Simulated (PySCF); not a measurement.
# C9H13NSe: NMR shieldings

Wanted: NMR shieldings for C9H13NSe (`C[Se]c1ccc(N(C)C)cc1`).

Computed with PySCF 2.14.0 and routines of our own; the level stands in each step. Atoms count from 0.

## 1. The system as given

24 atoms, charge 0, multiplicity 1; geometry from: GFN2-xTB.

## 2. NMR shieldings: PBE/pcSseg-1 Se:us-x2c-TZVPall-2c (PBE), spin–orbit

Job settings and geometry (Å):

```
{"job": {"kind": "hnmr", "xc": "PBE", "basis": {"default": "pcSseg-1", "Se": "us-x2c-TZVPall-2c"}, "rel": "so"}, "charge": 0, "multiplicity": 1}
C      4.567915     0.031734     0.029588
Se     3.552636    -1.606659    -0.292004
C      1.754470    -0.925961    -0.289563
C      0.718941    -1.834318    -0.104360
C     -0.592500    -1.414808    -0.094320
C     -0.921197    -0.060505    -0.261995
N     -2.227249     0.358816    -0.244118
C     -2.574052     1.714423    -0.585077
C     -3.262229    -0.494954     0.283648
C      0.135636     0.838016    -0.460862
C      1.448059     0.411135    -0.481732
H      4.120777     0.569367     0.862154
H      4.584717     0.644574    -0.868971
H      5.579351    -0.275101     0.283441
H      0.951296    -2.882409     0.030345
H     -1.367530    -2.152829     0.035784
H     -2.309589     2.425264     0.208111
H     -3.646492     1.777194    -0.758290
H     -2.069434     2.014894    -1.505031
H     -3.574768    -1.250723    -0.446073
H     -2.921472    -1.003927     1.188397
H     -4.130246     0.106985     0.544508
H     -0.058341     1.890680    -0.590116
H      2.229564     1.138875    -0.642442
```

Method: PBE/pcSseg-1 Se:us-x2c-TZVPall-2c GIAO NMR shielding, X2C with spin-orbit coupling, screened-nuclear two-electron part, Gaussian nuclei, gas phase.

Command:

```sh
> OMP_NUM_THREADS=1 python heavy_run.py task.json out
```

One launch serves the whole session: the jobs run in the order shown.

Output:

```text
spin-free SCF
coarse grid: 91208 points
cycle   1  E = -2834.5488075936  dE =  1.245e+00  |g| = 7.081e-01  |ddm| = 4.909e+00
cycle   2  E = -2834.3890620996  dE =  1.597e-01  |g| = 1.041e+00  |ddm| = 1.847e+00
cycle   3  E = -2834.6571896283  dE = -2.681e-01  |g| = 2.267e-01  |ddm| = 1.283e+00
cycle   4  E = -2834.6686780911  dE = -1.149e-02  |g| = 1.050e-01  |ddm| = 3.184e-01
cycle   5  E = -2834.6712225216  dE = -2.544e-03  |g| = 3.831e-02  |ddm| = 1.539e-01
cycle   6  E = -2834.6716572664  dE = -4.347e-04  |g| = 1.332e-02  |ddm| = 5.951e-02
cycle   7  E = -2834.6716845167  dE = -2.725e-05  |g| = 3.995e-03  |ddm| = 1.184e-02
cycle   8  E = -2834.6716883678  dE = -3.851e-06  |g| = 1.381e-03  |ddm| = 5.312e-03
final grid: 194776 points
cycle   9  E = -2834.6715268183  dE =  3.151e-06  |g| = 3.582e-03  |ddm| = 7.330e-03
cycle  10  E = -2834.6715011038  dE =  2.571e-05  |g| = 9.856e-03  |ddm| = 1.525e-02
cycle  11  E = -2834.6715306819  dE = -2.958e-05  |g| = 4.431e-04  |ddm| = 1.118e-02
cycle  12  E = -2834.6715307147  dE = -3.274e-08  |g| = 1.646e-04  |ddm| = 4.855e-04
cycle  13  E = -2834.6715307210  dE = -6.332e-09  |g| = 3.180e-05  |ddm| = 1.934e-04
converged SCF energy = -2834.6715307210
two-component SCF
cycle   1  E = -2834.6170952296  dE = -2.835e+03  |FDS-SDF| = 8.058e+00
cycle   2  E = -2834.7342157316  dE = -1.171e-01  |FDS-SDF| = 7.459e-03
cycle   3  E = -2834.7342157492  dE = -1.760e-08  |FDS-SDF| = 1.730e-03
cycle   4  E = -2834.7342156467  dE =  1.025e-07  |FDS-SDF| = 1.526e-03
cycle   5  E = -2834.7342159150  dE = -2.683e-07  |FDS-SDF| = 2.896e-04
cycle   6  E = -2834.7342159381  dE = -2.306e-08  |FDS-SDF| = 8.455e-05
converged, E = -2834.7342159381

Field gradients (au) and densities at the nuclei (bohr^-3)
atom        Vxx        Vyy        Vzz        centre      nuclear mean
  0 C     -0.1100    -0.1331     0.2431        114.388        114.388
  1 Se     1.5325     4.7819    -6.3144      35340.887      35316.968
  2 C      0.0973     0.1464    -0.2437        114.504        114.504
  3 C     -0.1064    -0.1467     0.2530        114.530        114.530
  4 C     -0.0560    -0.1225     0.1785        114.503        114.503
  5 C      0.0691     0.1913    -0.2603        114.435        114.435
  6 N      0.6029     0.6759    -1.2789        185.286        185.286
  7 C     -0.1144    -0.1477     0.2622        114.326        114.326
  8 C     -0.1191    -0.1469     0.2661        114.328        114.328
  9 C     -0.0550    -0.1183     0.1734        114.502        114.502
 10 C     -0.1073    -0.1407     0.2480        114.525        114.525
 11 H     -0.1565    -0.1576     0.3140          0.382          0.382
 12 H     -0.1559    -0.1577     0.3136          0.385          0.385
 13 H     -0.1554    -0.1612     0.3166          0.382          0.382
 14 H     -0.1497    -0.1734     0.3230          0.392          0.392
 15 H     -0.1508    -0.1818     0.3326          0.393          0.393
 16 H     -0.1401    -0.1525     0.2926          0.387          0.387
 17 H     -0.1429    -0.1654     0.3082          0.390          0.390
 18 H     -0.1433    -0.1577     0.3010          0.388          0.388
 19 H     -0.1417    -0.1534     0.2951          0.388          0.388
 20 H     -0.1415    -0.1568     0.2983          0.387          0.387
 21 H     -0.1424    -0.1660     0.3084          0.389          0.389
 22 H     -0.1503    -0.1823     0.3326          0.393          0.393
 23 H     -0.1523    -0.1758     0.3281          0.394          0.394
without picture change
  1 Se                          -6.5156                     53243.453

Core orbital energies (eV)
atom   shell        mean    spread
  1 Se 1s       -12490.520   0.000
  1 Se 2s        -1605.196   0.000
  1 Se 3s         -211.859   0.000
  1 Se 4s          -18.017   0.000
  1 Se 2p1/2     -1439.719   0.000
  1 Se 2p3/2     -1398.460   0.071
  1 Se 3p1/2      -155.333   0.000
  1 Se 3p3/2      -149.494   0.219
  1 Se 3d3/2       -52.159   0.239
  1 Se 3d5/2       -51.306   0.307

vertical triplet (scalar unrestricted SCF): 3.241 eV

Shielding tensors (ppm)
atom      isotropic    diamagn.    paramagn.     s11        s22        s33       span
  0 C       174.02      248.50      -74.47     151.18     182.44     188.45      37.26
  1 Se     1754.63     2878.70    -1124.08    1389.91    1645.25    2228.73     838.82
  2 C        56.77      254.40     -197.62     -28.40      52.59     146.13     174.53
  3 C        52.19      251.89     -199.70     -50.41      50.44     156.54     206.95
  4 C        70.01      256.87     -186.86     -17.15      60.68     166.50     183.65
  5 C        36.85      258.20     -221.35     -28.34      -1.23     140.13     168.47
  6 N       197.31      334.36     -137.05     148.33     183.51     260.10     111.77
  7 C       141.01      245.45     -104.43     116.49     126.24     180.31      63.82
  8 C       140.14      244.78     -104.64     112.90     126.03     181.48      68.58
  9 C        69.50      258.11     -188.60     -19.43      61.71     166.23     185.66
 10 C        54.93      252.82     -197.89     -49.79      48.02     166.55     216.35
 11 H        29.29       31.74       -2.45      24.57      26.87      36.44      11.87
 12 H        28.82       29.63       -0.80      23.77      25.96      36.73      12.96
 13 H        29.42       25.18        4.23      23.59      26.64      38.03      14.44
 14 H        24.38       32.03       -7.65      19.51      23.36      30.26      10.74
 15 H        25.27       34.17       -8.90      20.62      24.70      30.51       9.89
 16 H        28.30       30.40       -2.10      24.61      25.28      35.00      10.39
 17 H        28.75       28.98       -0.23      23.75      28.02      34.47      10.72
 18 H        28.60       30.25       -1.65      24.55      26.77      34.46       9.91
 19 H        28.09       28.44       -0.35      24.25      24.98      35.03      10.78
 20 H        28.70       30.55       -1.86      24.91      26.90      34.28       9.37
 21 H        28.76       29.07       -0.31      23.70      28.08      34.51      10.81
 22 H        25.21       35.91      -10.70      20.50      24.25      30.88      10.38
 23 H        24.72       35.28      -10.56      19.47      23.02      31.68      12.21
```

Run time: 3.5 min. Hardware: 1 thread of Arm Neoverse V2, shared host; peak memory 1.7 GiB.

Key values:

| quantity | value |
| --- | --- |
| energy from spin-orbit coupling | -0.0627 Eh |

The fields below are evaluated on a grid from the run's orbitals.

Frontier orbitals at PBE/us-x2c-TZVPall-2c+pcSseg-1, with the share of their density that lies nearest to each atom:

| orbital | energy (eV) | lies on |
| --- | --- | --- |
| HOMO | -4.07 | Se1 32 %; N6 20 %; C2 10 % |
| LUMO | -0.90 | 4 C atoms about 18 % each |

ELF in a plane through or near 16 of the atoms.

Values, 10 rows by 14 columns:
```
0.00 0.00 0.00 0.00 0.00 0.00 0.00 0.00 0.00 0.00 0.00 0.00 0.00 0.00
0.00 0.00 0.00 0.00 0.00 0.00 0.00 0.00 0.00 0.00 0.00 0.00 0.00 0.00
0.00 0.00 0.00 0.00 0.00 0.01 0.01 0.55 0.03 0.08 0.03 0.00 0.00 0.00
0.00 0.00 0.05 0.89 0.01 0.99 0.04 1.00 0.17 0.48 0.99 0.18 0.00 0.00
0.00 0.00 0.29 0.97 0.08 0.91 0.77 0.44 0.16 0.79 0.77 0.01 0.00 0.00
0.00 0.02 0.76 0.71 0.43 0.58 0.35 0.49 0.73 0.83 0.48 0.14 0.00 0.00
0.00 0.00 0.02 0.53 0.66 0.54 0.30 0.62 0.41 0.64 0.92 0.02 0.00 0.00
0.00 0.00 0.01 0.69 0.75 0.25 0.99 0.37 0.99 0.02 0.37 0.00 0.00 0.00
0.00 0.00 0.00 0.02 0.04 0.27 0.97 0.00 0.14 0.00 0.00 0.00 0.00 0.00
0.00 0.00 0.00 0.00 0.00 0.00 0.00 0.00 0.00 0.00 0.00 0.00 0.00 0.00
```
The map spans 16.4 Å across and 10.8 Å up, centred on the molecule. Atoms in the plane (x, y in Å): Se1 (-3.7, -1.2), C2 (-1.8, -0.7), C3 (-0.9, -1.7), C4 (0.5, -1.5), C5 (0.9, -0.1), N6 (2.2, 0.2), C7 (2.7, 1.5), C9 (-0.1, 0.9), C10 (-1.4, 0.6), H12 (-4.5, 1.1), H14 (-1.2, -2.8), H15 (1.2, -2.3), H17 (3.8, 1.5), H19 (3.5, -1.5), H22 (0.2, 1.9), H23 (-2.1, 1.4).

log10 of the density (e/Å³) in the same plane.

Values, 10 rows by 14 columns:
```
-4.0 -4.0 -4.0 -4.0 -4.0 -4.0 -4.0 -4.0 -4.0 -4.0 -4.0 -4.0 -4.0 -4.0
-4.0 -4.0 -4.0 -4.0 -4.0 -4.0 -4.0 -3.9 -3.7 -3.5 -4.0 -4.0 -4.0 -4.0
-4.0 -4.0 -3.6 -3.1 -3.2 -2.7 -2.5 -1.7 -1.9 -1.5 -2.2 -3.4 -4.0 -4.0
-4.0 -3.8 -2.2 -1.2 -1.9 -0.8 -1.2  0.0 -0.9  0.1 -0.5 -2.3 -4.0 -4.0
-4.0 -2.9 -1.0  0.2 -1.1  0.1  0.3  0.3 -0.5  0.2 -0.7 -2.3 -4.0 -4.0
-4.0 -2.8 -0.9 -0.2 -0.3  0.2 -0.3  0.1  0.1  0.2 -0.7 -2.0 -4.0 -4.0
-4.0 -3.8 -2.0 -0.2  1.4 -0.2  0.7  1.7 -0.5 -0.4 -0.4 -2.3 -4.0 -4.0
-4.0 -4.0 -2.6 -1.2 -0.9 -1.1  0.2 -0.7 -0.5 -1.8 -1.9 -3.2 -4.0 -4.0
-4.0 -4.0 -3.6 -2.6 -2.4 -1.9 -1.3 -2.3 -2.3 -3.2 -3.6 -4.0 -4.0 -4.0
-4.0 -4.0 -4.0 -4.0 -4.0 -3.7 -3.4 -4.0 -4.0 -4.0 -4.0 -4.0 -4.0 -4.0
```
The map spans 16.4 Å across and 10.8 Å up, centred on the molecule. Atoms in the plane (x, y in Å): Se1 (-3.7, -1.2), C2 (-1.8, -0.7), C3 (-0.9, -1.7), C4 (0.5, -1.5), C5 (0.9, -0.1), N6 (2.2, 0.2), C7 (2.7, 1.5), C9 (-0.1, 0.9), C10 (-1.4, 0.6), H12 (-4.5, 1.1), H14 (-1.2, -2.8), H15 (1.2, -2.3), H17 (3.8, 1.5), H19 (3.5, -1.5), H22 (0.2, 1.9), H23 (-2.1, 1.4).

On the surface of density 0.002 e/bohr³ the electrostatic potential runs from -1.09 V near Se1 to 1.02 V near H17.

## 3. NMR shieldings: KT2/pcSseg-1 Se:us-x2c-TZVPall-2c (KT2), spin–orbit

Settings changed since step 2:

```diff
@@ -1,2 +1,2 @@
-{"job": {"kind": "hnmr", "xc": "PBE", "basis": {"default": "pcSseg-1", "Se": "us-x2c-TZVPall-2c"}, "rel": "so"}, "charge": 0, "multiplicity": 1}
+{"job": {"kind": "hnmr", "xc": "KT2", "basis": {"default": "pcSseg-1", "Se": "us-x2c-TZVPall-2c"}, "rel": "so"}, "charge": 0, "multiplicity": 1}
 C      4.567915     0.031734     0.029588
```

Level: KT2/pcSseg-1 Se:us-x2c-TZVPall-2c GIAO NMR shielding, X2C with spin-orbit coupling, screened-nuclear two-electron part, Gaussian nuclei, gas phase.

Output:

```text
spin-free SCF
coarse grid: 91208 points
cycle   1  E = -2852.3002104828  dE =  1.332e+00  |g| = 1.028e+00  |ddm| = 4.929e+00
cycle   2  E = -2852.1948147648  dE =  1.054e-01  |g| = 8.894e-01  |ddm| = 1.765e+00
cycle   3  E = -2852.3521247175  dE = -1.573e-01  |g| = 4.428e-01  |ddm| = 1.523e+00
cycle   4  E = -2852.3843869336  dE = -3.226e-02  |g| = 3.030e-01  |ddm| = 7.222e-01
cycle   5  E = -2852.4065918515  dE = -2.220e-02  |g| = 6.742e-02  |ddm| = 3.516e-01
cycle   6  E = -2852.4078514882  dE = -1.260e-03  |g| = 1.572e-02  |ddm| = 9.969e-02
cycle   7  E = -2852.4078959033  dE = -4.442e-05  |g| = 5.655e-03  |ddm| = 1.727e-02
cycle   8  E = -2852.4079021541  dE = -6.251e-06  |g| = 3.062e-03  |ddm| = 9.033e-03
final grid: 194776 points
cycle   9  E = -2852.4077781745  dE =  1.535e-05  |g| = 8.493e-03  |ddm| = 1.307e-02
cycle  10  E = -2852.4076660575  dE =  1.121e-04  |g| = 2.048e-02  |ddm| = 3.342e-02
cycle  11  E = -2852.4077960667  dE = -1.300e-04  |g| = 1.403e-03  |ddm| = 2.551e-02
cycle  12  E = -2852.4077959428  dE =  1.238e-07  |g| = 1.640e-03  |ddm| = 2.761e-03
cycle  13  E = -2852.4077965774  dE = -6.346e-07  |g| = 3.393e-04  |ddm| = 1.802e-03
cycle  14  E = -2852.4077966084  dE = -3.098e-08  |g| = 6.018e-05  |ddm| = 4.135e-04
cycle  15  E = -2852.4077966093  dE = -8.986e-10  |g| = 1.416e-05  |ddm| = 6.972e-05
converged SCF energy = -2852.4077966093
two-component SCF
cycle   1  E = -2852.3531169158  dE = -2.852e+03  |FDS-SDF| = 8.076e+00
cycle   2  E = -2852.4705040756  dE = -1.174e-01  |FDS-SDF| = 7.589e-03
cycle   3  E = -2852.4705040989  dE = -2.323e-08  |FDS-SDF| = 1.618e-03
cycle   4  E = -2852.4705039449  dE =  1.539e-07  |FDS-SDF| = 1.477e-03
cycle   5  E = -2852.4705042113  dE = -2.664e-07  |FDS-SDF| = 4.603e-04
cycle   6  E = -2852.4705042715  dE = -6.018e-08  |FDS-SDF| = 8.753e-05
cycle   7  E = -2852.4705042732  dE = -1.701e-09  |FDS-SDF| = 3.481e-05
converged, E = -2852.4705042732

Field gradients (au) and densities at the nuclei (bohr^-3)
atom        Vxx        Vyy        Vzz        centre      nuclear mean
  0 C     -0.1129    -0.1390     0.2519        114.942        114.942
  1 Se     1.5002     4.6294    -6.1296      35702.152      35677.362
  2 C      0.0998     0.1452    -0.2451        115.069        115.069
  3 C     -0.1116    -0.1446     0.2562        115.083        115.083
  4 C     -0.0597    -0.1212     0.1809        115.056        115.056
  5 C      0.0657     0.1973    -0.2629        114.998        114.998
  6 N      0.6309     0.6946    -1.3255        186.031        186.031
  7 C     -0.1185    -0.1474     0.2659        114.879        114.879
  8 C     -0.1230    -0.1467     0.2698        114.880        114.880
  9 C     -0.0589    -0.1167     0.1757        115.055        115.055
 10 C     -0.1113    -0.1388     0.2501        115.079        115.079
 11 H     -0.1563    -0.1571     0.3134          0.387          0.387
 12 H     -0.1556    -0.1573     0.3129          0.390          0.390
 13 H     -0.1551    -0.1607     0.3158          0.388          0.388
 14 H     -0.1495    -0.1729     0.3224          0.398          0.398
 15 H     -0.1511    -0.1815     0.3326          0.398          0.398
 16 H     -0.1400    -0.1523     0.2923          0.393          0.393
 17 H     -0.1431    -0.1651     0.3083          0.395          0.395
 18 H     -0.1434    -0.1575     0.3009          0.393          0.393
 19 H     -0.1416    -0.1532     0.2947          0.394          0.394
 20 H     -0.1416    -0.1566     0.2983          0.392          0.392
 21 H     -0.1427    -0.1657     0.3085          0.395          0.395
 22 H     -0.1507    -0.1820     0.3327          0.398          0.398
 23 H     -0.1525    -0.1755     0.3280          0.399          0.399
without picture change
  1 Se                          -6.3262                     53850.689

Core orbital energies (eV)
atom   shell        mean    spread
  1 Se 1s       -12536.437   0.000
  1 Se 2s        -1614.411   0.000
  1 Se 3s         -215.003   0.000
  1 Se 4s          -18.132   0.000
  1 Se 2p1/2     -1446.716   0.000
  1 Se 2p3/2     -1405.288   0.062
  1 Se 3p1/2      -157.617   0.000
  1 Se 3p3/2      -151.765   0.210
  1 Se 3d3/2       -53.515   0.228
  1 Se 3d5/2       -52.652   0.293

Shielding tensors (ppm)
atom      isotropic    diamagn.    paramagn.     s11        s22        s33       span
  0 C       177.23      249.87      -72.64     155.32     185.43     190.94      35.61
  1 Se     1815.34     2885.48    -1070.14    1452.60    1717.06    2276.34     823.73
  2 C        67.95      255.89     -187.94     -13.46      67.31     149.98     163.43
  3 C        62.54      252.87     -190.33     -34.64      64.08     158.18     192.82
  4 C        80.01      258.06     -178.05      -2.19      73.45     168.76     170.95
  5 C        46.18      259.32     -213.14     -13.97      10.55     141.94     155.91
  6 N       202.66      334.99     -132.33     156.30     188.13     263.54     107.25
  7 C       144.52      246.77     -102.25     120.45     129.61     183.50      63.06
  8 C       143.61      246.09     -102.49     116.90     129.35     184.56      67.66
  9 C        79.46      259.23     -179.77      -4.67      74.31     168.72     173.38
 10 C        65.41      253.72     -188.31     -33.84      61.74     168.33     202.17
 11 H        29.23       32.25       -3.03      24.43      26.78      36.46      12.03
 12 H        28.79       29.84       -1.05      23.58      25.95      36.82      13.24
 13 H        29.33       24.85        4.48      23.46      26.51      38.03      14.57
 14 H        24.51       32.12       -7.61      19.48      24.02      30.03      10.55
 15 H        25.40       34.22       -8.82      20.61      25.35      30.26       9.64
 16 H        28.29       30.69       -2.40      24.54      25.25      35.07      10.53
 17 H        28.74       28.90       -0.16      23.78      27.89      34.53      10.75
 18 H        28.57       30.53       -1.96      24.51      26.71      34.49       9.99
 19 H        28.08       28.58       -0.50      24.18      24.96      35.11      10.92
 20 H        28.67       30.92       -2.25      24.89      26.84      34.29       9.40
 21 H        28.74       29.03       -0.29      23.73      27.95      34.56      10.84
 22 H        25.33       36.05      -10.73      20.49      24.87      30.62      10.14
 23 H        24.88       35.45      -10.56      19.45      23.71      31.49      12.04
```

It took 2.5 min on 1 thread of Arm Neoverse V2, shared host; peak memory 1.8 GiB.

From this job:

| quantity | value |
| --- | --- |
| energy from spin-orbit coupling | -0.0627 Eh |

[end of part 1 of 2]
